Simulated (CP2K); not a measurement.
# C2H7B2FO (SMILES CB(C)B(O)F): a chain of runs, part 2 of 2

CP2K 2026.2.

## 5. Energy and gradient at PM6 (run 4)

Contents of mol.inp:

```
&GLOBAL
    PROJECT mol
    RUN_TYPE ENERGY_FORCE
    PRINT_LEVEL MEDIUM
&END

&FORCE_EVAL
    METHOD QUICKSTEP
    &DFT
        # Quickstep
        &QS
            METHOD PM6
            EPS_DEFAULT 1.0E-10
            &SE
                &COULOMB
                    CUTOFF [angstrom] 50
                    RC_RANGE [angstrom] 0
                &END
                &EXCHANGE
                    CUTOFF [angstrom] 50
                    RC_RANGE [angstrom] 0
                &END
            &END
        &END
        &POISSON
            PERIODIC NONE
            POISSON_SOLVER ANALYTIC
        &END
        # SCF settings
        &SCF
            SCF_GUESS ATOMIC
            EPS_SCF 1.0E-07
            MAX_SCF 150
            ADDED_MOS 8
            &DIAGONALIZATION
                ALGORITHM STANDARD
            &END
            &MIXING
                METHOD DIRECT_P_MIXING
                ALPHA 0.4
            &END
        &END
        &PRINT
            &MOMENTS
                PERIODIC F
                REFERENCE COM
                MAX_MOMENT 1
            &END
            &MO ON
                ENERGIES T
                OCCUPATION_NUMBERS T
                NDIGITS 6
                &EACH
                    QS_SCF 0
                &END
                ADD_LAST NUMERIC
            &END
            &HIRSHFELD OFF
            &END
        &END
    &END
    &SUBSYS
        # box in angstrom
        &CELL
            ABC 20 21.1 19.5
            PERIODIC NONE
        &END
        &COORD
            C      9.394070     8.863070    10.492139
            B      9.993260    10.218350     9.947939
            C     11.306270    10.146470     9.074469
            B      9.265260    11.695920    10.295689
            O      8.340970    12.272240     9.518709
            F      9.592880    12.397400    11.414019
            H      8.307210     8.850090    10.528489
            H      9.729840     8.745340    11.523689
            H      9.730920     7.981820     9.951159
            H     11.995120    10.968780     9.255409
            H     11.854350     9.212110     9.170489
            H     10.992867    10.237169     7.976311
            H      8.004880    13.118180     9.825619
        &END
    &END
    # extra output
    &PRINT
        &FORCES ON
        &END
    &END
&END
```

On the command line:

```sh
$ OMP_NUM_THREADS=1 cp2k.psmp -i mol.inp -o mol.out
```

What it wrote (excerpt; [...] marks lines left out):

```text
CP2K| version string:                                       CP2K version 2026.2
[...]
 GLOBAL| Method name                                                        CP2K
[...]
 GLOBAL| Run type                                                   ENERGY_FORCE
[...]
                             - Atoms:                                         13
[...]
                             - Spherical basis functions:                     31
[...]
 Number of electrons:                                                         34
[...]
     1 P_Mix/Diag. 0.40E+00    0.0     0.83632078       -36.4889026644 -3.65E+01
[...]
    20 DIIS/Diag.  0.36E-07    0.0     0.00000010       -44.7069367250 -4.12E-13
  *** SCF run converged in    20 steps ***
  Core-core repulsion energy [eV]:                           2568.63852882549554
  Core Hamiltonian energy [eV]:                             -2010.45684513531501
  Two-electron integral energy [eV]:                        -3549.43859993170781
  Electronic energy [eV]:                                   -3785.17614510116846
  Total energy [eV]:                                        -1216.53761627567314
  Atomic reference energy [eV]:                              1209.29740033524490
  Heat of formation [kcal/mol]:                              -166.96335923600088
[...]
 SE_DIPOLE| Moment [Debye]          0.10813416       0.48757237       0.69702768
 SE_DIPOLE| Derivative [a.u.]       0.00000000       0.00000000       0.00000000
 ENERGY| Total FORCE_EVAL ( QS ) energy [hartree]            -44.706936725034012
[...]
```

Wall time 0.42 s (1 thread of Arm Neoverse N1, shared host); peak memory 0.14 GiB.

## 6. Energy and gradient at PM6 (run 5)

Contents of molecule.inp:

```
&GLOBAL
  PROJECT molecule
  RUN_TYPE ENERGY_FORCE
  PRINT_LEVEL MEDIUM
&END GLOBAL

&FORCE_EVAL
  METHOD Quickstep
  &DFT
    &QS
      METHOD PM6
      EPS_DEFAULT 1.0E-10
      &SE
        &COULOMB
          CUTOFF [angstrom] 50
          RC_RANGE [angstrom] 0
        &END COULOMB
        &EXCHANGE
          CUTOFF [angstrom] 50
          RC_RANGE [angstrom] 0
        &END EXCHANGE
      &END SE
    &END QS
    &POISSON
      PERIODIC NONE
      POISSON_SOLVER ANALYTIC
    &END POISSON
    &SCF
      SCF_GUESS ATOMIC
      EPS_SCF 1.0E-07
      MAX_SCF 150
      ADDED_MOS 8
      &DIAGONALIZATION
        ALGORITHM STANDARD
      &END DIAGONALIZATION
      &MIXING
        METHOD DIRECT_P_MIXING
        ALPHA 0.4
      &END MIXING
    &END SCF
    &PRINT
      &MOMENTS
        PERIODIC F
        REFERENCE COM
        MAX_MOMENT 1
      &END MOMENTS
      &MO ON
        ENERGIES T
        OCCUPATION_NUMBERS T
        NDIGITS 6
        &EACH
          QS_SCF 0
        &END EACH
        ADD_LAST NUMERIC
      &END MO
      &HIRSHFELD OFF
      &END HIRSHFELD
    &END PRINT
  &END DFT
  &SUBSYS
    &CELL
      ABC 20 21.1 19.6
      PERIODIC NONE
    &END CELL
    &COORD
      C      9.394070     8.863070    10.568308
      B      9.993260    10.218350    10.024108
      C     11.306270    10.146470     9.150639
      B      9.265260    11.695920    10.371858
      O      8.340970    12.272240     9.594878
      F      9.592880    12.397400    11.490188
      H      8.307210     8.850090    10.604659
      H      9.729840     8.745340    11.599858
      H      9.730920     7.981820    10.027329
      H     11.995120    10.968780     9.331578
      H     11.854350     9.212110     9.246658
      H     10.977930    10.241491     8.000142
      H      8.004880    13.118180     9.901788
    &END COORD
  &END SUBSYS
  &PRINT
    &FORCES ON
    &END FORCES
  &END PRINT
&END FORCE_EVAL
```

On the command line:

```sh
$ OMP_NUM_THREADS=1 cp2k.psmp -i molecule.inp > molecule.out 2>&1
```

What it wrote (excerpt; [...] marks lines left out):

```text
CP2K| version string:                                       CP2K version 2026.2
[...]
 GLOBAL| Method name                                                        CP2K
[...]
 GLOBAL| Run type                                                   ENERGY_FORCE
[...]
                             - Atoms:                                         13
[...]
                             - Spherical basis functions:                     31
[...]
 Number of electrons:                                                         34
[...]
     1 P_Mix/Diag. 0.40E+00    0.0     0.83624122       -36.5126351014 -3.65E+01
[...]
    20 DIIS/Diag.  0.35E-07    0.0     0.00000010       -44.7034560620 -4.69E-13
  *** SCF run converged in    20 steps ***
  Core-core repulsion energy [eV]:                           2565.98477868181180
  Core Hamiltonian energy [eV]:                             -2009.75738229242393
  Two-electron integral energy [eV]:                        -3545.34059801415424
  Electronic energy [eV]:                                   -3782.42768129950082
  Total energy [eV]:                                        -1216.44290261768924
  Atomic reference energy [eV]:                              1209.29740033524490
  Heat of formation [kcal/mol]:                              -164.77921022267907
[...]
 SE_DIPOLE| Moment [Debye]          0.10708732       0.48639321       0.75942955
 SE_DIPOLE| Derivative [a.u.]       0.00000000       0.00000000       0.00000000
 ENERGY| Total FORCE_EVAL ( QS ) energy [hartree]            -44.703456061996661
[...]
```

It took 0.42 s on 1 thread of Arm Neoverse N1, shared host; peak memory 0.14 GiB.

## 7. Energy and forces at PM6 (run 6)

Contents of job.inp:

```
&global
   project_name job
   run_type ENERGY_FORCE
   print_level MEDIUM
&end global

&force_eval
   method QUICKSTEP
   &dft
      &qs
         method PM6
         eps_default 1.0E-10
         &se
            &coulomb
               cutoff [angstrom] 50
               rc_range [angstrom] 0
            &end coulomb
            &exchange
               cutoff [angstrom] 50
               rc_range [angstrom] 0
            &end exchange
         &end se
      &end qs
      &poisson
         periodic NONE
         poisson_solver ANALYTIC
      &end poisson
      &scf
         scf_guess ATOMIC
         eps_scf 1.0E-07
         max_scf 150
         added_mos 8
         &diagonalization
            algorithm STANDARD
         &end diagonalization
         &mixing
            method DIRECT_P_MIXING
            alpha 0.4
         &end mixing
      &end scf
      &print
         &moments
            periodic F
            reference COM
            max_moment 1
         &end moments
         &mo ON
            energies T
            occupation_numbers T
            ndigits 6
            &each
               qs_scf 0
            &end each
            add_last NUMERIC
         &end mo
         &hirshfeld OFF
         &end hirshfeld
      &end print
   &end dft
   &subsys
      &cell
         abc 20 21.1 19.7
         periodic NONE
      &end cell
      &coord
         C      9.394070     8.863070    10.670600
         B      9.993260    10.218350    10.126400
         C     11.306270    10.146470     9.252930
         B      9.265260    11.695920    10.474150
         O      8.340970    12.272240     9.697170
         F      9.592880    12.397400    11.592480
         H      8.307210     8.850090    10.706950
         H      9.729840     8.745340    11.702150
         H      9.730920     7.981820    10.129620
         H     11.995120    10.968780     9.433870
         H     11.854350     9.212110     9.348950
         H     10.948084    10.250129     7.997850
         H      8.004880    13.118180    10.004080
      &end coord
   &end subsys
   &print
      &forces ON
      &end forces
   &end print
&end force_eval
```

On the command line:

```sh
$ OMP_NUM_THREADS=1 cp2k.psmp -i job.inp -o job.out
```

What it wrote (excerpt; [...] marks lines left out):

```text
CP2K| version string:                                       CP2K version 2026.2
[...]
 GLOBAL| Method name                                                        CP2K
[...]
 GLOBAL| Run type                                                   ENERGY_FORCE
[...]
                             - Atoms:                                         13
[...]
                             - Spherical basis functions:                     31
[...]
 Number of electrons:                                                         34
[...]
     1 P_Mix/Diag. 0.40E+00    0.0     0.83609912       -36.5521367053 -3.66E+01
[...]
    20 DIIS/Diag.  0.36E-07    0.0     0.00000010       -44.6904879444 -3.69E-13
  *** SCF run converged in    20 steps ***
  Core-core repulsion energy [eV]:                           2560.99809818638778
  Core Hamiltonian energy [eV]:                             -2008.38886640742294
  Two-electron integral energy [eV]:                        -3537.39850793983032
  Electronic energy [eV]:                                   -3777.08812037733787
  Total energy [eV]:                                        -1216.09002219095055
  Atomic reference energy [eV]:                              1209.29740033524490
  Heat of formation [kcal/mol]:                              -156.64159361818696
[...]
 SE_DIPOLE| Moment [Debye]          0.10182531       0.48414578       0.88448553
 SE_DIPOLE| Derivative [a.u.]       0.00000000       0.00000000       0.00000000
 ENERGY| Total FORCE_EVAL ( QS ) energy [hartree]            -44.690487944366254
[...]
```

Run time: 0.44 s. Hardware: 1 thread of Arm Neoverse N1, shared host; peak memory 0.14 GiB.

## 8. Outcome

This closing draws on all 2 parts.

| quantity | value |
| --- | --- |
| run 1, PM6: total energy | -44.70111 Eh |
| run 1, PM6: dipole moment | 0.72 D |
| run 1, PM6: HOMO energy | -9.90 eV |
| run 1, PM6: LUMO energy | 0.45 eV |
| run 1, PM6: HOMO–LUMO gap | 10.35 eV |
| run 1, PM6: heat of formation at this unrelaxed shape | -163.3 kcal/mol |
| run 1, PM6: largest force on an atom | 3.353 eV/Å |
| run 2, PM6: total energy | -44.70612 Eh |
| run 2, PM6: dipole moment | 0.76 D |
| run 2, PM6: HOMO energy | -9.89 eV |
| run 2, PM6: LUMO energy | 0.46 eV |
| run 2, PM6: heat of formation at this unrelaxed shape | -166.4 kcal/mol |
| run 2, PM6: largest force on an atom | 2.160 eV/Å |
| run 3, PM6: total energy | -44.70794 Eh |
| run 3, PM6: dipole moment | 0.81 D |
| run 3, PM6: HOMO energy | -9.88 eV |
| run 3, PM6: HOMO–LUMO gap | 10.34 eV |
| run 3, PM6: heat of formation at this unrelaxed shape | -167.6 kcal/mol |
| run 3, PM6: largest force on an atom | 2.168 eV/Å |
| run 4, PM6: total energy | -44.70694 Eh |
| run 4, PM6: dipole moment | 0.86 D |
| run 4, PM6: HOMO energy | -9.87 eV |
| run 4, PM6: LUMO energy | 0.47 eV |
| run 4, PM6: heat of formation at this unrelaxed shape | -167.0 kcal/mol |
| run 4, PM6: largest force on an atom | 2.176 eV/Å |
| run 5, PM6: total energy | -44.70346 Eh |
